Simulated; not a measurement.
# MgGeSb2: how the settings move a single-point run

Aim: see which settings change the result for MgGeSb2, by how much, and at what cost. The cell is built on a prototype (ordering on wurtzite) and needn't be the phase found in nature.

Method: reference: DFT, r2SCAN, plane waves, PAW.

4 further runs of the same task are left out: 3 that didn't finish, 1 set aside as unsound or not needed.

### 1 The system as given

It takes space group P3m1 (No. 156, trigonal). The conventional cell has a = 4.454 Å, b = 4.454 Å, c = 7.430 Å, α = 90.00°, β = 90.00°, γ = 120.00°. Mg (site symmetry 3m) is surrounded by 4 Sb at 2.71 to 2.91 Å. Around Ge (site symmetry 3m) lie 4 Sb at 2.59 to 2.79 Å. Around Sb (site symmetry 3m) lie 3 Ge at 2.79 Å and 1 Mg at 2.91 Å. Sb (site symmetry 3m) has 1 Ge at 2.59 Å and 3 Mg at 2.71 Å as nearest neighbours.

Coordinates:

```cif
data_structure
_symmetry_space_group_name_H-M 'P3m1'
_symmetry_Int_Tables_number 156
_cell_length_a 4.4542
_cell_length_b 4.4542
_cell_length_c 7.4300
_cell_angle_alpha 90.000
_cell_angle_beta 90.000
_cell_angle_gamma 120.000
_cell_volume 127.66
loop_
_atom_site_label
_atom_site_type_symbol
_atom_site_symmetry_multiplicity
_atom_site_Wyckoff_symbol
_atom_site_fract_x
_atom_site_fract_y
_atom_site_fract_z
_atom_site_occupancy
Mg1 Mg 1 b 0.33333 0.66667 0.98389 1
Ge1 Ge 1 c 0.66667 0.33333 0.52095 1
Sb1 Sb 1 b 0.33333 0.66667 0.37606 1
Sb2 Sb 1 c 0.66667 0.33333 0.86910 1
```

### 2 Reference

input.yaml

```yaml
crystal:
  lattice:
    - [4.4542154147, 0.0, 0.0]
    - [-2.2271077073, 3.8574637031, 0.0]
    - [0.0, 0.0, 7.4299923766]
  atoms:
    - { symbol: Mg, position: [0.3333333333, 0.6666666667, -0.0161092903] }
    - { symbol: Ge, position: [0.6666666667, 0.3333333333, 0.520954266] }
    - { symbol: Sb, position: [0.3333333333, 0.6666666667, 0.3760566734] }
    - { symbol: Sb, position: [0.6666666667, 0.3333333333, 0.8690983508] }
kpoints:
  mp_grid: { grid: [6, 6, 2] }
hamiltonian:
  xc: r2scan
scf:
  occupations: { method: fermi_dirac, width: 0.02 }
  n_extra_bands: 5
output:
  forces: true
  stress: true
  eigenvalues: true
```

Run with:

```bash
$ dft run input.yaml --threads 4 --pin off --max-ram 3686MiB --backend cpu --events-out ev --progress --plain --runs-dir out
```

The main lines of its log:

```text
[...]
Basis set: ecut = 500 eV, 3237 PW (Γ), exchange–correlation on 144×144×240 points (64 copies of the dense FFT grid, shifted against one another)
[...]
k-points: 14 of 72 (time reversal used)
[...]
SCF iter   1: F=—  HF=-19227.691147 eV  |F-HF|=—  |Δ(HF+E_count)|=         —  Δρ=6.66e-3  dr2=1.74e-1  dr2_τ=6.27e-3  ethr=1.77e-3  ⟨swp⟩=7.4  Hψ=1973  notcnv=0
preconditioner: auto → Resta (q_TF=auto, 2.364 Å⁻¹)  ε∞=3.8  [insulator: Δε(μ)=0.192 eV  Ē_g=7.844 eV  σ=0.020 eV  W_gap=0.98  n_scr=34 (ndim 8)  ℏωp=13.1 eV  f_vac=0.088  D(μ)=0.11/eV (n_scr^D=0)  ε∞_Penn≈3.8]
SCF iter   2: F=—  HF=-19227.685890 eV  |F-HF|=—  |Δ(HF+E_count)|=   5.26e-3  Δρ=2.65e-3  dr2=1.48e-2  dr2_τ=2.05e-4  ethr=3.22e-4  ⟨swp⟩=3.6  Hψ=897  notcnv=0  defer=7
[...]
SCF iter   8: F=—  HF=-19227.685404 eV  |F-HF|=—  |Δ(HF+E_count)|=   6.54e-8  Δρ=8.82e-6  dr2=1.30e-7  dr2_τ=3.33e-9  ethr=1.91e-9  ⟨swp⟩=2.0  Hψ=699  notcnv=0  defer=7
SCF iter   9: F=-19227.685404 eV  HF=-19227.685404 eV  |F-HF|=7.79e-9  |Δ(HF+E_count)|=   2.87e-8  Δρ=3.45e-6  dr2=2.33e-8  dr2_τ=4.47e-10  ethr=1.85e-10  ⟨swp⟩=8.5  Hψ=1897  notcnv=0
[...]
SCF converged after 9 iterations
Free energy (F): -19227.685404 eV
[...]
E sigma→0 (E₀):  -19227.683652 eV
[...]
Fermi energy:    6.243153 eV
[...]
  P = ⅓ Tr σ = -0.0060 GPa (-0.060 kbar)
[...]
```

Wall time 7.1 s (4 threads of Arm Neoverse N1, shared host); peak memory 0.7 GiB.

### 3 Changed: mp_grid.grid [8, 8, 1]

Changes to input.yaml since step 2:

```diff
@@ -11,3 +11,3 @@
 kpoints:
-  mp_grid: { grid: [6, 6, 2] }
+  mp_grid: { grid: [8, 8, 1] }
 hamiltonian:
```

Run with:

```bash
$ dft run input.yaml --threads 4 --pin off --max-ram 3686MiB --backend cpu --events-out ev --progress --plain --runs-dir out
```

The log of the run:

```text
Warning: RAYON_NUM_THREADS=4 ignored (pool sized by the plan → 4); use --threads N
scf.n_extra_bands = 5 over 27 filled bands (N_el = 54.0): the run solves 32 bands
Engine: dft, aarch64-unknown-linux-gnu
Pseudopotentials: kind: paw
Pseudopotential: Mg, paw, valence charge 10, recommended cutoff 500 eV (meta_gga), Mg.paw
Pseudopotential: Ge, paw, valence charge 14, recommended cutoff 500 eV (meta_gga), Ge.paw
Pseudopotential: Sb, paw, valence charge 15, recommended cutoff 500 eV (meta_gga), Sb.paw
Functional definition: r2SCAN
  parameter k0 = 0.174
  parameter k1 = 0.065
  parameter a1 = 4.9479
  exchange = r2scan_x(k0 = k0, k1 = k1, a1 = a1)
  correlation = r2scan_c
Crystal: 4 atoms, lattice volume = 127.662 Å³
Basis set: ecut = 500 eV, 3237 PW (Γ), exchange–correlation on 144×144×240 points (64 copies of the dense FFT grid, shifted against one another)
Bands: 32, of which v1, the nominal top of the filled ones, is band 27 counted from 1 (26 counted from 0)
Symmetry: 6 space group operations
Space group: P3m1 (ITA 156), of the structure as read, at distance tolerance 5.0e-5 Å
k-points: 10 of 64 (time reversal used)
Non-local potential: Mg, projectors of the file, l = 0: 3, l = 1: 2, l = 2: 1
Non-local potential: Ge, projectors of the file, l = 0: 2, l = 1: 2, l = 2: 3, l = 3: 1
Non-local potential: Sb, projectors of the file, l = 0: 2, l = 1: 2, l = 2: 2, l = 3: 2
PAW form: soft (Blöchl's): semilocal exchange-correlation on the pseudo side does not see the compensation charge
PAW frozen core: Mg, regenerated for the run's functional (the file was generated under x = pbe(κ = 0.804, μ = 0.2195149727645171), c = pbe(β = 0.06672455060314922))
PAW frozen core: Ge, regenerated for the run's functional (the file was generated under x = pbe(κ = 0.804, μ = 0.2195149727645171), c = pbe(β = 0.06672455060314922))
PAW frozen core: Sb, regenerated for the run's functional (the file was generated under x = pbe(κ = 0.804, μ = 0.2195149727645171), c = pbe(β = 0.06672455060314922))
PAW one-centre angular grid: Mg, 302 points (default); XC on 224 Gauss nodes
PAW one-centre angular grid: Ge, 590 points (default); XC on 160 Gauss nodes
PAW one-centre angular grid: Sb, 590 points (default); XC on 160 Gauss nodes
Initial density: superposition of atomic densities (neutral atoms: chi_scale 0, normalization atom), corrected by the library's trained network
Initial wavefunctions: pseudopotential atomic-orbital guess
Functional: x = r2scan, c = r2scan; τ floored in thin density (d = 2e-4 eV/Å³)
SCF iter   1: F=—  HF=-19227.814992 eV  |F-HF|=—  |Δ(HF+E_count)|=         —  Δρ=6.56e-3  dr2=1.60e-1  dr2_τ=6.15e-3  ethr=1.77e-3  ⟨swp⟩=7.7  Hψ=1424  notcnv=0
preconditioner: auto → LDOS  [insulator: Δε(μ)=0.120 eV  Ē_g=7.918 eV  σ=0.020 eV  W_gap=0.84  n_scr=34 (ndim 8)  ℏωp=13.1 eV  f_vac=0.088  D(μ)=1.60/eV (n_scr^D=2)  ε∞_Penn≈3.8  β→1.0]
SCF iter   2: F=—  HF=-19227.825555 eV  |F-HF|=—  |Δ(HF+E_count)|=   1.06e-2  Δρ=2.31e-3  dr2=5.71e-3  dr2_τ=3.37e-4  ethr=2.97e-4  ⟨swp⟩=3.0  Hψ=730  notcnv=0  defer=5
SCF iter   3: F=—  HF=-19227.822153 eV  |F-HF|=—  |Δ(HF+E_count)|=   3.40e-3  Δρ=1.47e-3  dr2=3.06e-3  dr2_τ=3.08e-5  ethr=1.06e-5  ⟨swp⟩=2.4  Hψ=634  notcnv=0  defer=5
SCF iter   4: F=—  HF=-19227.820529 eV  |F-HF|=—  |Δ(HF+E_count)|=   1.62e-3  Δρ=5.62e-4  dr2=5.60e-4  dr2_τ=1.79e-6  ethr=5.67e-6  ⟨swp⟩=2.0  Hψ=481  notcnv=0  defer=5
SCF iter   5: F=—  HF=-19227.820368 eV  |F-HF|=—  |Δ(HF+E_count)|=   1.61e-4  Δρ=1.49e-4  dr2=3.75e-5  dr2_τ=4.51e-7  ethr=1.04e-6  ⟨swp⟩=2.0  Hψ=577  notcnv=0  defer=5
SCF iter   6: F=—  HF=-19227.820350 eV  |F-HF|=—  |Δ(HF+E_count)|=   1.76e-5  Δρ=7.41e-5  dr2=9.33e-6  dr2_τ=2.57e-7  ethr=6.94e-8  ⟨swp⟩=2.0  Hψ=523  notcnv=0  defer=5
SCF iter   7: F=—  HF=-19227.820349 eV  |F-HF|=—  |Δ(HF+E_count)|=   1.11e-6  Δρ=2.08e-5  dr2=1.36e-6  dr2_τ=1.30e-8  ethr=1.73e-8  ⟨swp⟩=2.0  Hψ=545  notcnv=0  defer=5
SCF iter   8: F=-19227.820349 eV  HF=-19227.820349 eV  |F-HF|=1.67e-8  |Δ(HF+E_count)|=   5.34e-9  Δρ=7.58e-6  dr2=9.15e-8  dr2_τ=2.26e-9  ethr=1.85e-10  ⟨swp⟩=7.7  Hψ=1477  notcnv=0
SCF 1 converged in 8 iterations: F = -19227.820349 eV  dr2 = 9.15e-8
SCF converged after 8 iterations
Free energy (F): -19227.820349 eV
Harris-Foulkes:  -19227.820349 eV  (|F-HF|=1.67e-8)
Internal energy: -19227.815683 eV  (E = F + TS)
E sigma→0 (E₀):  -19227.818016 eV
Entropy (-TS):   -0.004666 eV (-1.166 meV/atom)
Fermi energy:    6.274610 eV
--- Per-component energies (eV) ---
  E_band       = -1007.394367
  E_kinetic    = 597.411125
  E_local      = -8221.152268  (includes V_loc(G=0)·N_el)
  E_nonlocal   = 1241.689233
  E_hartree    = 3523.992692
  E_xc         = -349.264373
  E_vxc        = -310.474690  (∫ρ·V_xc dr)
  E_paw        = -11534.539825  (= ΣΔE_a)
  E_vpaw       = -1383.093624  (= ΣTr[D̂ρ^β])
  E_aug_tail   = 0.000012  (compensation charges beyond the density's cutoff)
  E_vtau       = 20.241578  (kinetic-family band-sum trace: ∫τ·v_τ [+ j·A + Jᵃ·Aᵃ] dr)
  E_ewald      = -4485.852381
  E_core_change = -0.099900  (= ΣΔE_core)
  E_smearing   = -0.004666  (= −TS)
  E_closure    = -0.000000  (closes the sum)
  Σ components = -19227.820349   (vs F -19227.820349, Δ=0.00e0)
--- Forces (eV/Å), atoms counted from 1 ---
  atom   1  Mg     0.00000000    -0.00000000    -0.00671136
  atom   2  Ge    -0.00000000     0.00000000    -0.13157285
  atom   3  Sb     0.00000000    -0.00000000     0.12573781
  atom   4  Sb     0.00000000     0.00000000     0.01274882
  max |Σ_I F_I| component: 2.02e-4 eV/Å
--- Stress (GPa, compression-positive) ---
        2.006619       0.000000      -0.000000
        0.000000       2.006619       0.000000
        0.000000       0.000000      -2.819366
  P = ⅓ Tr σ = 0.3980 GPa (3.980 kbar)
--- Band table (eV; the first three rows and the last of 10) ---
  k-point 0: bands = ["-72.2628", "-37.3791", "-37.3589", "-37.3589", "-23.7861", "-23.7861", "-23.6760", "-23.6760", "-23.6476", "-22.6772", "-22.6033", "-22.6033", "-22.4741", "-22.4741", "-19.5950", "-19.5950", "-19.5686", "-19.5630", "-19.5630", "-5.8204", "-3.3596", "-0.4541", "4.3934", "4.3934", "4.6734", "5.5584", "6.3954", "6.3954", "8.2856", "8.2856", "8.8122", "10.0052"]
  k-point 1: bands = ["-72.2628", "-37.3791", "-37.3590", "-37.3589", "-23.7861", "-23.7856", "-23.6761", "-23.6760", "-23.6474", "-22.6769", "-22.6035", "-22.6033", "-22.4742", "-22.4736", "-19.5953", "-19.5946", "-19.5683", "-19.5632", "-19.5631", "-5.6886", "-3.2851", "-0.5113", "3.1625", "4.1512", "5.1091", "5.5413", "6.2524", "6.2816", "8.2397", "8.5832", "9.0475", "10.5853"]
  k-point 2: bands = ["-72.2628", "-37.3790", "-37.3591", "-37.3590", "-23.7860", "-23.7843", "-23.6764", "-23.6759", "-23.6467", "-22.6763", "-22.6039", "-22.6033", "-22.4743", "-22.4725", "-19.5961", "-19.5938", "-19.5676", "-19.5637", "-19.5635", "-5.3091", "-3.1162", "-0.8164", "2.2973", "3.6971", "4.1969", "4.8500", "5.9899", "6.5737", "8.7462", "9.1450", "9.5038", "10.4544"]
  k-point 9: bands = ["-72.2628", "-37.3790", "-37.3592", "-37.3591", "-23.7847", "-23.7835", "-23.6767", "-23.6762", "-23.6457", "-22.6752", "-22.6044", "-22.6038", "-22.4732", "-22.4719", "-19.5972", "-19.5923", "-19.5663", "-19.5646", "-19.5643", "-4.0376", "-3.3935", "-1.5608", "1.9896", "2.8308", "3.1930", "3.6305", "4.3918", "7.9828", "8.5211", "9.9272", "10.6650", "11.8912"]
```

Wall time 5.7 s (4 threads of Arm Neoverse N1, shared host); peak memory 0.69 GiB.

Changing the k-point mesh moves the energy by -33.7 meV/atom, and the pressure goes from 0.0 to 0.4 GPa and the largest force goes from 0.07 to 0.13 eV/Å. The energy is not variational in the mesh, so the sign tells nothing.

### 4 Side by side

```
                      run     ending   energy change  pressure (GPa)  gap (eV)  force (eV/Å)  cycles   time
                reference  converged               0             0.0      0.00          0.07       9  7.1 s
1: mp_grid.grid [8, 8, 1]  converged  -33.7 meV/atom             0.4      0.00          0.13       8  5.7 s
```

Residual by cycle in the longest SCF loop of each run; runs are numbered as in the table. The quantity is the density residual dr2, in eV.

```
cycle  reference    run 1
    1      0.174     0.16
    2     0.0148  0.00571
    3     8.5e-4  0.00306
    4     2.0e-4   5.6e-4
    5     2.5e-5   3.7e-5
    6     5.7e-6   9.3e-6
    7     1.0e-6   1.4e-6
    8     1.3e-7   9.2e-8
    9     2.3e-8        -
```

Changing the k-point mesh moves the energy by -33.7 meV/atom, and the pressure goes from 0.0 to 0.4 GPa and the largest force goes from 0.07 to 0.13 eV/Å. The energy is not variational in the mesh, so the sign tells nothing.
